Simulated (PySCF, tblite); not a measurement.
# C₅H₁₁BGe: geometry, infrared bands and NMR shifts

Wanted: the infrared bands and NMR shifts of C₅H₁₁BGe (`C#CB[C@H]([GeH3])CC`), by calculation.

Programs: tblite 0.8.0 and PySCF 2.14.0, with density-fitted response routines of our own. Each step states its level of theory. These are calculated values for one molecule in the gas phase, unless marked as measured. Atoms are numbered from 0 throughout.

### Step 1. Starting geometry

18 atoms, charge 0, multiplicity 1; geometry from: force field or distance geometry start.

Bonds of the start (Å): C0–C1 1.24, C1–B2 1.52, B2–C3 1.57, C3–Ge4 1.93, C3–C5 1.54, C5–C6 1.50, C0–H7 1.07, B2–H8 1.20, C3–H9 1.10, Ge4–H10 1.55, Ge4–H11 1.55, Ge4–H12 1.55, C5–H13 1.10, C5–H14 1.13, C6–H15 1.11, C6–H16 1.12, C6–H17 1.10.

### Step 2. Optimising the geometry with GFN2-xTB

What the job is given:

```
{"job": {"kind": "relax", "xc": "GFN2-xTB", "basis": "xTB"}, "charge": 0, "multiplicity": 1}
C      3.334200     0.171300     0.090100
C      2.236200     0.045900    -0.473200
B      0.884000    -0.126900    -1.140900
C     -0.467900     0.362700    -0.512200
Ge    -0.437600     2.146300     0.226700
C     -0.933700    -0.580500     0.609900
C     -1.157200    -1.981200     0.117700
H      4.270600     0.284500     0.589600
H      0.787800    -0.906300    -2.046400
H     -1.256500     0.324600    -1.284500
H     -1.917900     2.531500     0.490300
H      0.285800     2.193200     1.593800
H      0.118900     3.197300    -0.774700
H     -0.246000    -0.500300     1.465000
H     -1.913200    -0.132800     0.957800
H     -1.999200    -2.431200     0.683500
H     -0.248700    -2.584900     0.361600
H     -1.348300    -2.006900    -0.965900
```

Command:

```console
$ OMP_NUM_THREADS=1 python probes_run.py task.json out
```

The driver reads the jobs from task.json and runs them one after another.

The log of the run:

```text
step      E/eV     max force
  0    -526.80016    2.761
  1    -526.81277    6.449
  2    -527.00118    0.797
  3    -527.03621    0.591
  4    -527.07159    0.330
  5    -527.08188    0.279
  6    -527.09744    0.247
  7    -527.10468    0.273
  8    -527.11443    0.235
  9    -527.12134    0.196
 10    -527.12614    0.179
 11    -527.12977    0.164
 12    -527.13410    0.176
 13    -527.13859    0.156
 14    -527.14212    0.113
 15    -527.14485    0.123
 16    -527.14795    0.162
 17    -527.15232    0.210
 18    -527.15778    0.212
 19    -527.16292    0.156
 20    -527.16733    0.152
 21    -527.17212    0.145
 22    -527.17902    0.227
 23    -527.18827    0.297
 24    -527.19776    0.276
 25    -527.20598    0.184
 26    -527.21207    0.208
 27    -527.21542    0.263
 28    -527.22139    0.179
 29    -527.22600    0.127
 30    -527.23013    0.193
 31    -527.23411    0.211
 32    -527.23834    0.171
 33    -527.24262    0.151
 34    -527.24524    0.102
 35    -527.24694    0.098
 36    -527.24861    0.092
 37    -527.25022    0.085
 38    -527.25182    0.110
 39    -527.25343    0.088
 40    -527.25512    0.123
 41    -527.25692    0.139
 42    -527.25928    0.123
 43    -527.26188    0.177
 44    -527.26437    0.158
 45    -527.26701    0.113
 46    -527.26954    0.123
 47    -527.27235    0.150
 48    -527.27575    0.195
 49    -527.27941    0.162
 50    -527.28259    0.185
 51    -527.28489    0.162
 52    -527.28701    0.325
 53    -527.28994    0.152
 54    -527.29547    0.162
 55    -527.29793    0.247
 56    -527.30132    0.148
 57    -527.30399    0.148
 58    -527.30693    0.112
 59    -527.30911    0.085
 60    -527.31043    0.100
 61    -527.31141    0.072
 62    -527.31268    0.075
 63    -527.31413    0.088
 64    -527.31545    0.090
 65    -527.31621    0.093
 66    -527.31691    0.075
 67    -527.31780    0.082
 68    -527.31901    0.082
 69    -527.32017    0.075
 70    -527.32099    0.065
 71    -527.32159    0.072
 72    -527.32229    0.109
 73    -527.32312    0.070
 74    -527.32393    0.089
 75    -527.32454    0.067
 76    -527.32503    0.053
 77    -527.32562    0.058
 78    -527.32655    0.095
 79    -527.32766    0.106
 80    -527.32878    0.079
 81    -527.32989    0.081
 82    -527.33132    0.087
 83    -527.33337    0.124
 84    -527.33630    0.182
 85    -527.33953    0.172
 86    -527.34250    0.144
 87    -527.34451    0.263
 88    -527.34636    0.078
 89    -527.34727    0.085
 90    -527.34803    0.075
 91    -527.34854    0.054
 92    -527.34903    0.069
 93    -527.34943    0.049
 94    -527.34972    0.064
 95    -527.34989    0.033
 96    -527.35003    0.026
 97    -527.35017    0.034
 98    -527.35031    0.038
 99    -527.35042    0.028
100    -527.35054    0.042
101    -527.35067    0.030
102    -527.35083    0.065
103    -527.35102    0.043
104    -527.35120    0.028
105    -527.35130    0.038
106    -527.35138    0.034
107    -527.35149    0.028
108    -527.35169    0.046
109    -527.35192    0.035
110    -527.35214    0.033
111    -527.35234    0.037
112    -527.35259    0.045
113    -527.35294    0.066
114    -527.35339    0.071
115    -527.35377    0.048
116    -527.35398    0.039
117    -527.35411    0.036
118    -527.35425    0.040
119    -527.35441    0.043
120    -527.35457    0.033
121    -527.35468    0.023
122    -527.35476    0.023
123    -527.35486    0.022
124    -527.35501    0.025
125    -527.35515    0.023
126    -527.35526    0.021
127    -527.35532    0.017
128    -527.35538    0.017
129    -527.35543    0.018
130    -527.35549    0.014
131    -527.35552    0.015
132    -527.35554    0.011
133    -527.35556    0.012
134    -527.35560    0.014
135    -527.35564    0.019
136    -527.35569    0.015
137    -527.35573    0.015
138    -527.35577    0.015
139    -527.35581    0.015
140    -527.35586    0.018
141    -527.35590    0.016
142    -527.35595    0.016
143    -527.35598    0.019
144    -527.35601    0.020
145    -527.35603    0.017
146    -527.35603    0.013
147    -527.35604    0.009
```

Relaxation path: (not every step is listed)

```csv
step,energy from step 0 (eV),largest force (eV/Å)
0,0.0000,2.7613
1,-0.0126,6.4488
2,-0.2010,0.7974
3,-0.2360,0.5914
4,-0.2714,0.3302
5,-0.2817,0.2787
6,-0.2973,0.2473
7,-0.3045,0.2735
8,-0.3143,0.2348
21,-0.3720,0.1449
34,-0.4451,0.1020
47,-0.4722,0.1501
60,-0.5103,0.1003
73,-0.5230,0.0700
86,-0.5423,0.1436
99,-0.5503,0.0281
112,-0.5524,0.0452
125,-0.5550,0.0226
138,-0.5556,0.0153
142,-0.5558,0.0158
143,-0.5558,0.0190
144,-0.5558,0.0204
145,-0.5559,0.0167
146,-0.5559,0.0128
147,-0.5559,0.0093
```

Close pairs (by a distance rule), those that changed most:

| bond | before (Å) | after (Å) | change (Å) |
| --- | --- | --- | --- |
| C3–Ge4 | 1.931 | 2.002 | +0.071 |
| Ge4–H12 | 1.555 | 1.499 | -0.056 |
| Ge4–H11 | 1.547 | 1.498 | -0.050 |
| Ge4–H10 | 1.552 | 1.504 | -0.048 |
| C5–H14 | 1.132 | 1.097 | -0.035 |
| C0–C1 | 1.240 | 1.206 | -0.035 |
| C6–H16 | 1.118 | 1.088 | -0.030 |
| B2–H8 | 1.199 | 1.174 | -0.024 |

The end geometry stands in the next job.

### Step 3. Harmonic vibrations with GFN2-xTB

What the job is given:

```
{"job": {"kind": "ir", "xc": "GFN2-xTB", "basis": "xTB"}, "charge": 0, "multiplicity": 1}
C      2.979456    -0.616348     0.406268
C      2.072055    -0.256902    -0.301942
B      0.933863     0.197113    -1.174376
C     -0.499902     0.343129    -0.579781
Ge    -0.619356     2.271556    -0.056389
C     -0.849461    -0.506509     0.641669
C     -0.919036    -1.986756     0.285343
H      3.775776    -0.930414     1.018389
H      1.148749     0.501218    -2.287879
H     -1.274782     0.213813    -1.344047
H     -1.993627     2.535912     0.494430
H      0.354786     2.632656     1.022300
H     -0.404947     3.228341    -1.190377
H     -0.091326    -0.360083     1.415766
H     -1.815315    -0.192250     1.055908
H     -1.181926    -2.580837     1.158410
H      0.044139    -2.327334    -0.089539
H     -1.667904    -2.159987    -0.485809
```

The log of the run:

```text
mode    cm-1     km/mol
  1      44.1      0.12
  2      82.7      0.01
  3     109.1      0.03
  4     122.6      0.10
  5     162.2      0.03
  6     168.9      0.52
  7     223.1      0.16
  8     272.8      1.54
  9     299.1      1.07
 10     314.6      3.90
 11     445.0     25.23
 12     484.1     51.07
 13     546.3     28.81
 14     612.5     15.79
 15     660.9     17.00
 16     672.5      7.66
 17     734.0     50.07
 18     772.5    573.65
 19     809.2     33.65
 20     839.6     23.34
 21     856.9    110.69
 22     861.7    123.50
 23     909.2      4.64
 24     977.0      7.12
 25    1028.6    113.96
 26    1052.1      8.74
 27    1101.6     15.33
 28    1137.4     17.00
 29    1189.7    131.41
 30    1242.4      2.56
 31    1297.0     14.31
 32    1340.5      1.06
 33    1413.2      1.33
 34    1481.8      0.09
 35    1501.8      2.92
 36    1505.0      0.78
 37    1938.3    173.08
 38    2031.8    472.14
 39    2056.8    464.03
 40    2195.1     36.15
 41    2602.7    138.14
 42    2894.2     42.43
 43    2907.3     63.05
 44    2957.6     32.92
 45    3020.6     49.06
 46    3026.6     46.62
 47    3032.1     23.28
 48    3356.6      1.77
```

Hardware: 1 thread of Arm Neoverse V1, shared host.

The strongest bands and the atoms that carry them (share of the mass-weighted mode):

```csv
cm⁻¹,km/mol,atoms
772,573.6,"H12 30 %, H10 28 %, H11 27 %"
862,123.5,"H11 51 %, H10 32 %, H12 15 %"
1029,114.0,H9 56 %
1190,131.4,"B2 55 %, H9 19 %, H8 12 %"
1938,173.1,"H10 54 %, H12 26 %, H11 19 %"
2032,472.1,"H10 44 %, H12 40 %, H11 15 %"
2057,464.0,"H11 64 %, H12 33 %"
2603,138.1,H8 92 %
```

### Step 4. Nuclear shieldings: PBE0/pcSseg-1

Same as in step 3 but for these lines:

```diff
@@ -1,2 +1,2 @@
-{"job": {"kind": "ir", "xc": "GFN2-xTB", "basis": "xTB"}, "charge": 0, "multiplicity": 1}
+{"job": {"kind": "nmr", "xc": "PBE0", "basis": "pcSseg-1"}, "charge": 0, "multiplicity": 1}
 C      2.979456    -0.616348     0.406268
```

Method: GIAO PBE0/pcSseg-1 NMR shielding, non-relativistic, gas phase.

The log of the run:

```text
coarse grid: 65688 points
cycle   1  E = -2298.0444081491  dE = -1.018e-01  |g| = 9.474e-01  |ddm| = 3.814e+00
cycle   2  E = -2297.9874477227  dE =  5.696e-02  |g| = 1.026e+00  |ddm| = 1.273e+00
cycle   3  E = -2298.1236653473  dE = -1.362e-01  |g| = 2.363e-01  |ddm| = 8.335e-01
cycle   4  E = -2298.1355817310  dE = -1.192e-02  |g| = 1.043e-01  |ddm| = 2.203e-01
cycle   5  E = -2298.1381073480  dE = -2.526e-03  |g| = 1.616e-02  |ddm| = 7.995e-02
cycle   6  E = -2298.1381717656  dE = -6.442e-05  |g| = 4.465e-03  |ddm| = 1.849e-02
cycle   7  E = -2298.1381766449  dE = -4.879e-06  |g| = 1.038e-03  |ddm| = 5.196e-03
final grid: 139384 points
cycle   8  E = -2298.1381543768  dE =  8.698e-08  |g| = 1.344e-03  |ddm| = 3.139e-03
cycle   9  E = -2298.1381538072  dE =  5.695e-07  |g| = 2.031e-03  |ddm| = 3.116e-03
cycle  10  E = -2298.1381547898  dE = -9.826e-07  |g| = 3.995e-04  |ddm| = 1.831e-03
cycle  11  E = -2298.1381548298  dE = -4.002e-08  |g| = 5.625e-05  |ddm| = 3.012e-04
cycle  12  E = -2298.1381548306  dE = -7.894e-10  |g| = 1.011e-05  |ddm| = 5.404e-05
converged SCF energy = -2298.1381548306

GIAO shielding tensors (ppm)
atom      isotropic    diamagn.    paramagn.     s11        s22        s33       span
  0 C       53.726     262.112    -208.386      5.053     20.004    136.119    131.066
  1 C       89.979     254.872    -164.893    -15.650    -10.167    295.754    311.404
  2 B       34.551     193.461    -158.910    -46.869     23.788    126.734    173.603
  3 C      140.611     255.425    -114.814     90.137    147.298    184.399     94.263
  4 Ge    1567.629    2755.331   -1187.702   1482.109   1517.256   1703.523    221.413
  5 C      157.630     248.337     -90.707    146.097    154.011    172.781     26.684
  6 C      164.586     247.011     -82.426    146.126    160.476    187.155     41.029
  7 H       27.132      33.569      -6.437     24.511     25.215     31.672      7.161
  8 H       25.083      29.004      -3.921     21.324     25.645     28.279      6.955
  9 H       29.169      32.789      -3.621     24.915     29.022     33.569      8.653
 10 H       28.029      29.271      -1.242     21.646     23.124     39.316     17.670
 11 H       28.337      29.386      -1.048     21.481     24.192     39.339     17.858
 12 H       28.017      28.793      -0.776     21.177     22.579     40.296     19.119
 13 H       29.276      33.339      -4.063     26.132     29.090     32.607      6.474
 14 H       30.028      32.262      -2.234     23.794     31.109     35.180     11.385
 15 H       30.450      28.959       1.491     25.852     27.203     38.294     12.442
 16 H       30.442      30.639      -0.196     25.531     30.732     35.064      9.533
 17 H       30.841      29.972       0.869     26.683     29.093     36.748     10.065
```

Wall time 48 s (1 thread of Arm Neoverse V1, shared host); peak memory 1 GiB.

Shifts follow as δ = σ(reference) − σ, with reference shieldings (ppm) from runs at the same level and on the same kind of geometry: 1H TMS 31.72, 13C TMS 186.9, 11B BF3·OEt2 100.1, 73Ge GeMe4 1331. The references are single molecules in the gas phase. Atoms listed in one row are averaged.

```
        atoms                               environment  σ (ppm)  δ (ppm)
           C0                    terminal alkyne carbon     53.7    133.2
           C1                             alkyne carbon     90.0     96.9
           C3                 sp3 CH bonded to B and Ge    140.6     46.3
           C5                                   sp3 CH2    157.6     29.3
           C6                             methyl carbon    164.6     22.3
           H8         hydrogen on a boron bonded to 2 C    25.08     6.63
           H7      hydrogen on a terminal alkyne carbon    27.13     4.58
H10, H11, H12       hydrogen on a germanium bonded to C    28.13     3.59
           H9  hydrogen on an sp3 CH bonded to B and Ge    29.17     2.55
          H13                    hydrogen on an sp3 CH2    29.28     2.44
          H14                    hydrogen on an sp3 CH2    30.03     1.69
H15, H16, H17               hydrogen on a methyl carbon    30.58     1.14
           B2                    boron bonded to 2 C, H     34.6     65.5
          Ge4                germanium bonded to C, 3 H     1568     -237
```

The run also stored atomic charges by several schemes (e):

```
atoms  Mulliken    IAO  Hirshfeld  ESP fit
   C0     -0.25  -0.18      -0.07    -0.32
   C1     -0.01  -0.13      -0.10    -0.13
   B2      0.39   0.09       0.14     0.27
   C3     -0.71  -0.43      -0.15    -0.24
  Ge4      0.21   0.49       0.32     0.16
   C5     -0.22  -0.24      -0.07     0.27
   C6     -0.24  -0.41      -0.12    -0.41
```

Mayer bond orders: C0–C1 2.45, C1–B2 1.06, B2–C3 0.97, C3–Ge4 0.88, C3–C5 1.00, C5–C6 1.06.

The fields below are evaluated on a grid from the run's orbitals.

Frontier orbitals at PBE0/pcSseg-1, with the share of their density that lies nearest to each atom:

```
orbital  energy (eV)                    lies on
   HOMO        -7.80  C0 31 %; C1 21 %; C3 15 %
   LUMO        -1.90   B2 39 %; C0 20 %; H8 9 %
```

ELF in a plane through or near 5 of the atoms.

Ten even steps from '0' (0.00) to '9' (1.00):
```
0000000000000000000000000000
0000000000000000000000000000
0000000000000000000000000000
0000000000000000000000000000
0000000000001100003420000000
0000001210039940069995000000
0000289981059982289997000000
0000799994018966769983000000
0000599985103482643210000000
0000146232233577401100000000
0000122264131001000000000000
0000123323410001232100000000
0000011356300156787520000000
0000000122000468856530000000
0000000000001467535972000000
0000000000000245679995000000
0000000000000012236751000000
0000000000000000000000000000
0000000000000000000000000000
0000000000000000000000000000
```
The map spans 11.9 Å across and 11.5 Å up, centred on the molecule. Atoms in the plane (x, y in Å): C0 (1.6, -2.6), Ge4 (-2.3, -0.1), C5 (0.3, 1.0), H10 (-2.9, 1.1), H15 (2.2, 2.0).

On the surface of density 0.002 e/bohr³ the electrostatic potential runs from -0.74 V near C1 to 1.48 V near H7.

### Step 5. Summary of results

| quantity | value |
| --- | --- |
| strongest single infrared mode (GFN2-xTB) | 772 cm⁻¹, 574 km/mol |
| zero-point energy (GFN2-xTB) | 84.8 kcal/mol |
| 13C shifts against TMS (PBE0/pcSseg-1) | 133.2, 96.9, 46.3, 29.3, 22.3 ppm |
| 1H shifts against TMS (PBE0/pcSseg-1, means over atoms taken as alike) | 6.63, 4.58, 3.59, 2.55, 2.44, 1.69, 1.14 ppm |
| 11B shifts against BF3·OEt2 (PBE0/pcSseg-1) | 65.5 ppm |
| 73Ge shifts against GeMe4 (PBE0/pcSseg-1) | -237 ppm |
| surface potential, least and greatest | -0.74 V and 1.48 V |

What this shows: Over 147 steps the energy fell by 0.556 eV; of the close pairs, C3–Ge4 changed most, 1.931 to 2.002 Å. No mode is imaginary among the 48: a minimum at this level. The strongest single mode, at 772 cm⁻¹, has its largest shares on H12, H10 and H11 (the list is cut at 3 atoms). GFN2-xTB is a fitted tight-binding method: band positions and strengths are rough. Its intensities can rank the bands wrongly. At PBE0/pcSseg-1: Shielding is most anisotropic at C1 (span 311 ppm, paramagnetic term -165 ppm). At PBE0/pcSseg-1, counted by nearest atom on the grid, the HOMO lies on C0 31 %; C1 21 %, the LUMO on B2 39 %; C0 20 %. Spin-orbit coupling is left out, which matters for shieldings and couplings at and beside the heavy atoms.
